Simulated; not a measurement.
# La2AsN: how the settings move a single-point run

Aim: see which settings change the result for La2AsN, by how much, and at what cost. The cell is built on a prototype (ordering on rocksalt) and needn't be the phase found in nature.

Method: reference: DFT, PBEsol, plane waves, PAW.

### Step 1. The structure to begin with

Symmetry: R-3m, No. 166, trigonal system. Conventional cell: a = 4.028 Å, b = 4.028 Å, c = 20.213 Å, α = 90.00°, β = 90.00°, γ = 120.00°. N (site symmetry -3m) is surrounded by 6 La at 2.74 Å. As (site symmetry -3m) is surrounded by 6 La at 3.02 Å. La (site symmetry 3m) is surrounded by 3 N at 2.74 Å and 3 As at 3.02 Å.

Coordinates:

```
N As La
1.0
     2.01416    1.16288    6.73759
    -2.01416    1.16288    6.73759
     0.00000   -2.32576    6.73759
N As La
1 1 2
Cartesian
  2.0142 1.1629 6.7376
  0.0000 0.0000 10.1064
  0.0000 0.0000 5.2883
  0.0000 0.0000 14.9244
```

### Step 2. Reference

The input, input.yaml:

```yaml
crystal:
  lattice:
    - [2.0141631472, 1.1628776352, 6.737592067]
    - [-2.0141631472, 1.1628776352, 6.737592067]
    - [0.0, -2.3257552705, 6.737592067]
  atoms:
    - { symbol: "N", position: [1.0, 0.0, 0.0] }
    - { symbol: As, position: [0.5, 0.5, 0.5] }
    - { symbol: La, position: [0.2616332904, 0.2616332904, 0.2616332904] }
    - { symbol: La, position: [0.7383667096, 0.7383667096, 0.7383667096] }
kpoints:
  mp_grid: { grid: [6, 6, 6] }
hamiltonian:
  xc: pbesol
scf:
  occupations: { method: fermi_dirac, width: 0.02 }
  n_extra_bands: 5
output:
  forces: true
  stress: true
  eigenvalues: true
  write_density: true
  write_potential: true
  elf: true
  volumetric_format: npy
```

Command:

```console
> dft run input.yaml --threads 4 --pin off --max-ram 3686MiB --backend cpu --events-out ev --progress --plain --runs-dir out
```

The main lines of its log:

```text
[...]
Basis set: ecut = 420 eV, 1865 PW (Γ), FFT grids on a1−a2, a2, −a2+a3, exchange–correlation on 54×96×54 points (8 copies of the dense FFT grid, shifted against one another)
[...]
k-points: 32 of 216
[...]
SCF iter   1: F=—  HF=-17519.258787 eV  |F-HF|=—  |Δ(HF+E_count)|=         —  Δρ=9.16e-3  dr2=1.09e-1  ethr=1.77e-3  ⟨swp⟩=6.6  Hψ=3707  notcnv=0
preconditioner: auto → Resta (q_TF=auto, 2.383 Å⁻¹)  ε∞=4.4  [insulator: Δε(μ)=0.068 eV  Ē_g=10.929 eV  σ=0.020 eV  W_gap=0.62  n_scr=28 (ndim 8)  ℏωp=20.2 eV  f_vac=0.000  D(μ)=1.44/eV (n_scr^D=2)  ε∞_Penn≈4.4]
SCF iter   2: F=—  HF=-17519.244602 eV  |F-HF|=—  |Δ(HF+E_count)|=   1.42e-2  Δρ=5.66e-3  dr2=3.91e-2  ethr=2.60e-4  ⟨swp⟩=3.0  Hψ=1583  notcnv=0  defer=26
[...]
SCF iter   6: F=—  HF=-17519.238383 eV  |F-HF|=—  |Δ(HF+E_count)|=   3.99e-7  Δρ=2.49e-5  dr2=5.79e-7  ethr=1.99e-8  ⟨swp⟩=2.7  Hψ=1392  notcnv=0  defer=26
SCF iter   7: F=-17519.238383 eV  HF=-17519.238383 eV  |F-HF|=2.24e-9  |Δ(HF+E_count)|=   4.36e-8  Δρ=8.90e-6  dr2=7.92e-8  ethr=2.38e-10  ⟨swp⟩=15.5  Hψ=6659  notcnv=0
[...]
SCF converged after 7 iterations
Free energy (F): -17519.238383 eV
[...]
E sigma→0 (E₀):  -17519.237579 eV
[...]
Fermi energy:    10.764270 eV
[...]
  P = ⅓ Tr σ = -3.2675 GPa (-32.675 kbar)
[...]
```

Wall time 2.2 s (4 threads of Arm Neoverse V1, shared host); peak memory 0.45 GiB.

### Step 3. Variant: xc lda

Edit input.yaml of step 2 so:

```diff
@@ -13,3 +13,3 @@
 hamiltonian:
-  xc: pbesol
+  xc: lda
 scf:
@@ -21,5 +21 @@
   eigenvalues: true
-  write_density: true
-  write_potential: true
-  elf: true
-  volumetric_format: npy
```

Command:

```console
> dft run input.yaml --threads 4 --pin off --max-ram 3686MiB --backend cpu --events-out ev --progress --plain --runs-dir out
```

The log of the run, shortened:

```text
Warning: RAYON_NUM_THREADS=4 ignored (pool sized by the plan → 4); use --threads N
[...]
scf.n_extra_bands = 5 over 21 filled bands (N_el = 42.0): the run solves 26 bands
[...]
Pseudopotentials: kind: paw
Pseudopotential: N, paw, valence charge 5, recommended cutoff 420 eV (normal), N.paw
Pseudopotential: As, paw, valence charge 15, recommended cutoff 420 eV (normal), As.paw
Pseudopotential: La, paw, valence charge 11, recommended cutoff 420 eV (normal), La.paw
Functional definition: SPW92
[...]
Crystal: 4 atoms, lattice volume = 94.686 Å³
Basis set: ecut = 420 eV, 1865 PW (Γ), FFT grids on a1−a3, a2−a3, a3
Bands: 26, of which v1, the nominal top of the filled ones, is band 21 counted from 1 (20 counted from 0)
Symmetry: 12 space group operations
Space group: R-3m (ITA 166), of the structure as read, at distance tolerance 4.6e-5 Å
k-points: 32 of 216
[...]
SCF iter   1: F=—  HF=-17305.014614 eV  |F-HF|=—  |Δ(HF+E_count)|=         —  Δρ=8.22e-3  dr2=8.50e-2  ethr=1.77e-3  ⟨swp⟩=6.3  Hψ=3660  notcnv=0
[...]
SCF iter   7: F=-17304.997319 eV  HF=-17304.997319 eV  |F-HF|=7.93e-10  |Δ(HF+E_count)|=   5.91e-8  Δρ=9.06e-6  dr2=9.64e-8  ethr=2.38e-10  ⟨swp⟩=12.7  Hψ=4128  notcnv=0
[...]
SCF converged after 7 iterations
Free energy (F): -17304.997319 eV
[...]
E sigma→0 (E₀):  -17304.996527 eV
Entropy (-TS):   -0.001583 eV (-0.396 meV/atom)
Fermi energy:    10.608435 eV
[...]
--- Forces (eV/Å), atoms counted from 1 ---
  atom   1  N      0.00000000    -0.00000000     0.00000000
  atom   2  As     0.00000000     0.00000000    -0.00000000
  atom   3  La     0.00000000    -0.00000000     0.09222904
  atom   4  La     0.00000000     0.00000000    -0.09222904
[...]
--- Stress (GPa, compression-positive) ---
       -5.388097       0.000000       0.000000
        0.000000      -5.388097      -0.000000
        0.000000      -0.000000      -5.047052
  P = ⅓ Tr σ = -5.2744 GPa (-52.744 kbar)
--- Band table (eV; the first three rows and the last of 32) ---
  k-point 0: bands = ["-23.3771", "-23.3771", "-23.3639", "-23.3639", "-23.3621", "-21.2858", "-21.1530", "-5.8309", "-4.6712", "-4.6712", "-4.5946", "-4.5561", "-4.5561", "-0.8973", "1.5201", "7.3286", "8.4342", "8.4342", "10.2176", "10.7541", "10.7541", "12.2558", "12.4760", "12.4760", [...]
[...]
```

Run time: 1.6 s. Hardware: 4 threads of Arm Neoverse V1, shared host; peak memory 0.44 GiB.

A change of functional puts the total energy on another scale; the pressure goes from -3.3 to -5.3 GPa. At this fixed cell a lower pressure means that this functional prefers a smaller volume than the reference.

### Step 4. Changed: mixing.ndim 1

Edit input.yaml of step 2 so:

```diff
@@ -17,2 +17,4 @@
   n_extra_bands: 5
+  mixing: { ndim: 1 }
+  max_iter: 100
 output:
@@ -21,5 +23 @@
   eigenvalues: true
-  write_density: true
-  write_potential: true
-  elf: true
-  volumetric_format: npy
```

Command:

```console
> dft run input.yaml --threads 4 --pin off --max-ram 3686MiB --backend cpu --events-out ev --progress --plain --runs-dir out
```

The log of the run, shortened:

```text
Warning: RAYON_NUM_THREADS=4 ignored (pool sized by the plan → 4); use --threads N
[...]
scf.n_extra_bands = 5 over 21 filled bands (N_el = 42.0): the run solves 26 bands
[...]
[... 4 set-up lines as earlier in the session ...]
Functional definition: PBEsol
[...]
Crystal: 4 atoms, lattice volume = 94.686 Å³
Basis set: ecut = 420 eV, 1865 PW (Γ), FFT grids on a1−a3, a2−a3, a3, exchange–correlation on 54×54×96 points (8 copies of the dense FFT grid, shifted against one another)
Bands: 26, of which v1, the nominal top of the filled ones, is band 21 counted from 1 (20 counted from 0)
[... 1 set-up line as earlier in the session ...]
[...]
SCF iter   1: F=—  HF=-17519.258808 eV  |F-HF|=—  |Δ(HF+E_count)|=         —  Δρ=9.15e-3  dr2=1.09e-1  ethr=1.77e-3  ⟨swp⟩=6.6  Hψ=3685  notcnv=0
[...]
SCF iter  20: F=-17519.238383 eV  HF=-17519.238383 eV  |F-HF|=9.97e-10  |Δ(HF+E_count)|=  2.51e-10  Δρ=1.11e-6  dr2=1.64e-9  ethr=1.01e-11  ⟨swp⟩=7.9  Hψ=2825  notcnv=0
[...]
SCF converged after 20 iterations
Free energy (F): -17519.238383 eV
[...]
E sigma→0 (E₀):  -17519.237579 eV
Entropy (-TS):   -0.001608 eV (-0.402 meV/atom)
Fermi energy:    10.764265 eV
[...]
--- Forces (eV/Å), atoms counted from 1 ---
  atom   1  N      0.00000000     0.00000000     0.00000000
  atom   2  As     0.00000000     0.00000000    -0.00000000
  atom   3  La     0.00000000    -0.00000000     0.07524239
  atom   4  La     0.00000000     0.00000000    -0.07524239
[...]
--- Stress (GPa, compression-positive) ---
       -3.402659       0.000000       0.000000
        0.000000      -3.402659      -0.000000
        0.000000      -0.000000      -2.997236
  P = ⅓ Tr σ = -3.2675 GPa (-32.675 kbar)
--- Band table (eV; the first three rows and the last of 32) ---
[... band rows left out ...]
[...]
```

Wall time 2.8 s (4 threads of Arm Neoverse V1, shared host); peak memory 0.45 GiB.

The changed mixing doesn't alter the result here (within 0.5 meV/atom).

### Step 5. Variant: ecutwfc 200

Edit input.yaml of step 2 so:

```diff
@@ -21,5 +21,3 @@
   eigenvalues: true
-  write_density: true
-  write_potential: true
-  elf: true
-  volumetric_format: npy
+basis:
+  ecutwfc: 200
```

Command:

```console
> dft run input.yaml --threads 4 --pin off --max-ram 3686MiB --backend cpu --events-out ev --progress --plain --runs-dir out
```

The log of the run, shortened:

```text
Warning: basis.ecutwfc = 200 eV is below the records' recommended 420 eV, and the density's cutoff is lower with it unless basis.ecutrho_ratio is high enough to keep the records' density cutoff: compare with a run at a higher cutoff
Warning: RAYON_NUM_THREADS=4 ignored (pool sized by the plan → 4); use --threads N
[...]
scf.n_extra_bands = 5 over 21 filled bands (N_el = 42.0): the run solves 26 bands
[...]
[... 5 set-up lines as earlier in the session ...]
[...]
Crystal: 4 atoms, lattice volume = 94.686 Å³
Basis set: ecut = 200 eV, 627 PW (Γ), FFT grids on a1−a3, a2−a3, a3, exchange–correlation on 40×40×72 points (8 copies of the dense FFT grid, shifted against one another)
[...]
[... 1 set-up line as earlier in the session ...]
k-points: 32 of 216
[...]
SCF iter   1: F=—  HF=-17510.960973 eV  |F-HF|=—  |Δ(HF+E_count)|=         —  Δρ=4.99e-2  dr2=2.34e0  ethr=1.77e-3  ⟨swp⟩=5.2  Hψ=3344  notcnv=0
[...]
SCF iter   8: F=-17509.510484 eV  HF=-17509.510484 eV  |F-HF|=1.36e-9  |Δ(HF+E_count)|=   6.60e-8  Δρ=2.57e-6  dr2=6.94e-9  ethr=2.38e-10  ⟨swp⟩=10.6  Hψ=3497  notcnv=0
[...]
SCF converged after 8 iterations
Free energy (F): -17509.510484 eV
[...]
E sigma→0 (E₀):  -17509.509340 eV
Entropy (-TS):   -0.002287 eV (-0.572 meV/atom)
Fermi energy:    10.811499 eV
[...]
--- Forces (eV/Å), atoms counted from 1 ---
  atom   1  N      0.00000000     0.00000000     0.00000000
  atom   2  As    -0.00000000     0.00000000     0.00000000
  atom   3  La     0.00000000     0.00000000    -0.35897810
  atom   4  La     0.00000000    -0.00000000     0.35897810
[...]
--- Stress (GPa, compression-positive) ---
       -1.451287       0.000000       0.000000
        0.000000      -1.451287      -0.000000
        0.000000      -0.000000      -1.281575
  P = ⅓ Tr σ = -1.3947 GPa (-13.947 kbar)
--- Band table (eV; the first three rows and the last of 32) ---
[... band rows left out ...]
[...]
```

Wall time 0.88 s (4 threads of Arm Neoverse V1, shared host); peak memory 0.35 GiB.

Changing the cutoff moves the energy by +2.43 eV/atom, and the pressure goes from -3.3 to -1.4 GPa and the largest force goes from 0.08 to 0.36 eV/Å. The lower cutoff gives the higher energy: the smaller basis describes the state less well. The log warns that the cutoff is under what these potentials recommend, so the shift is basis error.

### Step 6. Changing settings: occupations.method methfessel_paxton, occupations.width 0.05

Edit input.yaml of step 2 so:

```diff
@@ -15,3 +15,3 @@
 scf:
-  occupations: { method: fermi_dirac, width: 0.02 }
+  occupations: { method: methfessel_paxton, width: 0.05 }
   n_extra_bands: 5
@@ -21,5 +21 @@
   eigenvalues: true
-  write_density: true
-  write_potential: true
-  elf: true
-  volumetric_format: npy
```

Command:

```console
> dft run input.yaml --threads 4 --pin off --max-ram 3686MiB --backend cpu --events-out ev --progress --plain --runs-dir out
```

The log of the run, shortened:

```text
Warning: RAYON_NUM_THREADS=4 ignored (pool sized by the plan → 4); use --threads N
[...]
scf.n_extra_bands = 5 over 21 filled bands (N_el = 42.0): the run solves 26 bands
[...]
[... 5 set-up lines as earlier in the session ...]
[...]
Crystal: 4 atoms, lattice volume = 94.686 Å³
Basis set: ecut = 420 eV, 1865 PW (Γ), FFT grids on a1−a3, a2−a3, a3, exchange–correlation on 54×54×96 points (8 copies of the dense FFT grid, shifted against one another)
Bands: 26, of which v1, the nominal top of the filled ones, is band 21 counted from 1 (20 counted from 0)
[... 1 set-up line as earlier in the session ...]
[...]
SCF converged after 7 iterations
Stability not checked: this state was not tested for a lower state beside it, because cold or Methfessel-Paxton smearing, or corrected tetrahedra, fill the levels in a way that the test cannot read (fill_not_monotonic; see scf.lower_state_search)
Free energy (F): -17519.237510 eV
[...]
E sigma→0 (E₀):  -17519.237420 eV
Entropy (-TS):   -0.000361 eV (-0.090 meV/atom)
Fermi energy:    10.771569 eV
[...]
--- Forces (eV/Å), atoms counted from 1 ---
  atom   1  N     -0.00000000     0.00000000    -0.00000000
  atom   2  As     0.00000000    -0.00000000     0.00000000
  atom   3  La     0.00000000    -0.00000000     0.06937731
  atom   4  La     0.00000000     0.00000000    -0.06937731
[...]
--- Stress (GPa, compression-positive) ---
       -3.381918       0.000000       0.000000
        0.000000      -3.381918      -0.000000
        0.000000      -0.000000      -3.010008
  P = ⅓ Tr σ = -3.2579 GPa (-32.579 kbar)
--- Band table (eV; the first three rows and the last of 32) ---
[... band rows left out ...]
[...]
```

Wall time 1.7 s (4 threads of Arm Neoverse V1, shared host); peak memory 0.45 GiB.

Changing the smearing leaves the energy as it was (0.0 meV/atom).

### Step 7. Changing settings: occupations.width 0.05

Edit input.yaml of step 2 so:

```diff
@@ -15,3 +15,3 @@
 scf:
-  occupations: { method: fermi_dirac, width: 0.02 }
+  occupations: { method: fermi_dirac, width: 0.05 }
   n_extra_bands: 5
@@ -21,5 +21 @@
   eigenvalues: true
-  write_density: true
-  write_potential: true
-  elf: true
-  volumetric_format: npy
```

Command:

```console
> dft run input.yaml --threads 4 --pin off --max-ram 3686MiB --backend cpu --events-out ev --progress --plain --runs-dir out
```

The log of the run, shortened:

```text
Warning: RAYON_NUM_THREADS=4 ignored (pool sized by the plan → 4); use --threads N
[...]
scf.n_extra_bands = 5 over 21 filled bands (N_el = 42.0): the run solves 26 bands
[...]
[... 5 set-up lines as earlier in the session ...]
[...]
Crystal: 4 atoms, lattice volume = 94.686 Å³
Basis set: ecut = 420 eV, 1865 PW (Γ), FFT grids on a1−a3, a2−a3, a3, exchange–correlation on 54×54×96 points (8 copies of the dense FFT grid, shifted against one another)
Bands: 26, of which v1, the nominal top of the filled ones, is band 21 counted from 1 (20 counted from 0)
[... 1 set-up line as earlier in the session ...]
[...]
SCF iter   1: F=—  HF=-17519.263192 eV  |F-HF|=—  |Δ(HF+E_count)|=         —  Δρ=9.26e-3  dr2=1.11e-1  ethr=1.77e-3  ⟨swp⟩=5.6  Hψ=3658  notcnv=0
[...]
SCF iter   8: F=-17519.242097 eV  HF=-17519.242097 eV  |F-HF|=2.38e-8  |Δ(HF+E_count)|=   3.43e-8  Δρ=3.21e-6  dr2=3.61e-8  ethr=2.38e-10  ⟨swp⟩=8.8  Hψ=3792  notcnv=0
[...]
SCF converged after 8 iterations
Free energy (F): -17519.242097 eV
[...]
E sigma→0 (E₀):  -17519.237800 eV
Entropy (-TS):   -0.008594 eV (-2.148 meV/atom)
Fermi energy:    10.754089 eV
[...]
--- Forces (eV/Å), atoms counted from 1 ---
  atom   1  N     -0.00000000     0.00000000    -0.00000000
  atom   2  As     0.00000000     0.00000000     0.00000000
  atom   3  La     0.00000000    -0.00000000     0.09588294
  atom   4  La     0.00000000     0.00000000    -0.09588294
[...]
--- Stress (GPa, compression-positive) ---
       -3.483728       0.000000       0.000000
        0.000000      -3.483728      -0.000000
        0.000000      -0.000000      -2.945467
  P = ⅓ Tr σ = -3.3043 GPa (-33.043 kbar)
--- Band table (eV; the first three rows and the last of 32) ---
[... band rows left out ...]
[...]
```

Wall time 1.8 s (4 threads of Arm Neoverse V1, shared host); peak memory 0.45 GiB.

Changing the smearing moves the energy by -0.1 meV/atom (σ→0 values), and the largest force goes from 0.08 to 0.10 eV/Å.

### Step 8. Changed: dispersion d4

Edit input.yaml of step 2 so:

```diff
@@ -14,2 +14,3 @@
   xc: pbesol
+  dispersion: d4
 scf:
@@ -21,5 +22 @@
   eigenvalues: true
-  write_density: true
-  write_potential: true
-  elf: true
-  volumetric_format: npy
```

Command:

```console
> dft run input.yaml --threads 4 --pin off --max-ram 3686MiB --backend cpu --events-out ev --progress --plain --runs-dir out
```

The log of the run, shortened:

```text
Warning: RAYON_NUM_THREADS=4 ignored (pool sized by the plan → 4); use --threads N
[...]
scf.n_extra_bands = 5 over 21 filled bands (N_el = 42.0): the run solves 26 bands
[...]
[... 5 set-up lines as earlier in the session ...]
[...]
Crystal: 4 atoms, lattice volume = 94.686 Å³
Basis set: ecut = 420 eV, 1865 PW (Γ), FFT grids on a1−a3, a2−a3, a3, exchange–correlation on 54×54×96 points (8 copies of the dense FFT grid, shifted against one another)
Bands: 26, of which v1, the nominal top of the filled ones, is band 21 counted from 1 (20 counted from 0)
[... 1 set-up line as earlier in the session ...]
[...]
SCF iter   1: F=—  HF=-17520.053975 eV  |F-HF|=—  |Δ(HF+E_count)|=         —  Δρ=9.15e-3  dr2=1.09e-1  ethr=1.77e-3  ⟨swp⟩=6.6  Hψ=3685  notcnv=0
[...]
SCF iter   7: F=-17520.033550 eV  HF=-17520.033550 eV  |F-HF|=2.24e-9  |Δ(HF+E_count)|=   5.91e-8  Δρ=9.16e-6  dr2=8.23e-8  ethr=2.38e-10  ⟨swp⟩=11.4  Hψ=4146  notcnv=0
[...]
SCF converged after 7 iterations
Free energy (F): -17520.033550 eV
[...]
E sigma→0 (E₀):  -17520.032746 eV
Entropy (-TS):   -0.001608 eV (-0.402 meV/atom)
Fermi energy:    10.764271 eV
[...]
--- Forces (eV/Å), atoms counted from 1 ---
  atom   1  N      0.00000000     0.00000000    -0.00000000
  atom   2  As     0.00000000    -0.00000000    -0.00000000
  atom   3  La     0.00000000    -0.00000000     0.08840132
  atom   4  La     0.00000000     0.00000000    -0.08840132
[...]
--- Stress (GPa, compression-positive) ---
       -4.779103       0.000000       0.000000
        0.000000      -4.779103      -0.000000
        0.000000      -0.000000      -4.372236
  P = ⅓ Tr σ = -4.6435 GPa (-46.435 kbar)
--- Band table (eV; the first three rows and the last of 32) ---
[... band rows left out ...]
[...]
```

Wall time 1.7 s (4 threads of Arm Neoverse V1, shared host); peak memory 0.45 GiB.

The energy moves by -198.8 meV/atom, nearly all of it the dispersion term itself (-198.8 meV/atom); that offset belongs to the model and is no gain or loss of stability; the pressure goes from -3.3 to -4.6 GPa.

### Step 9. Comparison

| run | ending | energy change | pressure (GPa) | gap (eV) | force (eV/Å) | cycles | time |
| --- | --- | --- | --- | --- | --- | --- | --- |
| reference | converged | 0 | -3.3 | 0.00 | 0.08 | 7 | 2.2 s |
| 1: xc lda | converged | not comparable | -5.3 | 0.00 | 0.09 | 7 | 1.6 s |
| 2: mixing.ndim 1 | converged | 0.0 meV/atom | -3.3 | 0.00 | 0.08 | 20 | 2.8 s |
| 3: ecutwfc 200 | converged | +2.43 eV/atom | -1.4 | 0.00 | 0.36 | 8 | 0.88 s |
| 4: occupations.method methfessel_paxton, occupations.width 0.05 | converged | 0.0 meV/atom (σ→0) | -3.3 | 0.00 | 0.07 | 7 | 1.7 s |
| 5: occupations.width 0.05 | converged | -0.1 meV/atom (σ→0) | -3.3 | 0.00 | 0.10 | 8 | 1.8 s |
| 6: dispersion d4 | converged | -198.8 meV/atom (offset of the dispersion model) | -4.6 | 0.00 | 0.09 | 7 | 1.7 s |

Times don't compare one to one where runs were asked for different outputs or read a saved state (see the inputs); cycles may leave out searches for a lower state.

Residual by cycle in the longest SCF loop of each run; runs are numbered as in the table. The quantity is the density residual dr2, in eV.

```
cycle  reference    run 1    run 2    run 3   run 4    run 5   run 6
    1      0.109    0.085    0.109     2.34   0.109    0.111   0.109
    3     8.5e-4  0.00153   0.0157   0.0438  8.2e-4  0.00109  8.5e-4
    4     8.5e-5   5.7e-5  0.00573  0.00184  9.1e-5   6.3e-5  8.8e-5
    6     5.8e-7   6.5e-7   8.4e-4   5.9e-6  6.0e-7   1.9e-6  5.9e-7
    8          -        -   1.2e-4   6.9e-9       -   3.6e-8       -
   10          -        -   1.8e-5        -       -        -       -
   11          -        -   7.4e-6        -       -        -       -
   13          -        -   1.1e-6        -       -        -       -
   15          -        -   1.7e-7        -       -        -       -
   17          -        -   2.6e-8        -       -        -       -
   18          -        -   1.0e-8        -       -        -       -
   20          -        -   1.6e-9        -       -        -       -
```

What this shows: Run 3 ran under the cutoff that the potentials recommend, as the log warns, so basis error is mixed into its values, and swamps them where the cutoff is far short. Of the variants the dearest is «mixing.ndim 1» (2.8 s), the cheapest «ecutwfc 200» (0.88 s), on a shared host.
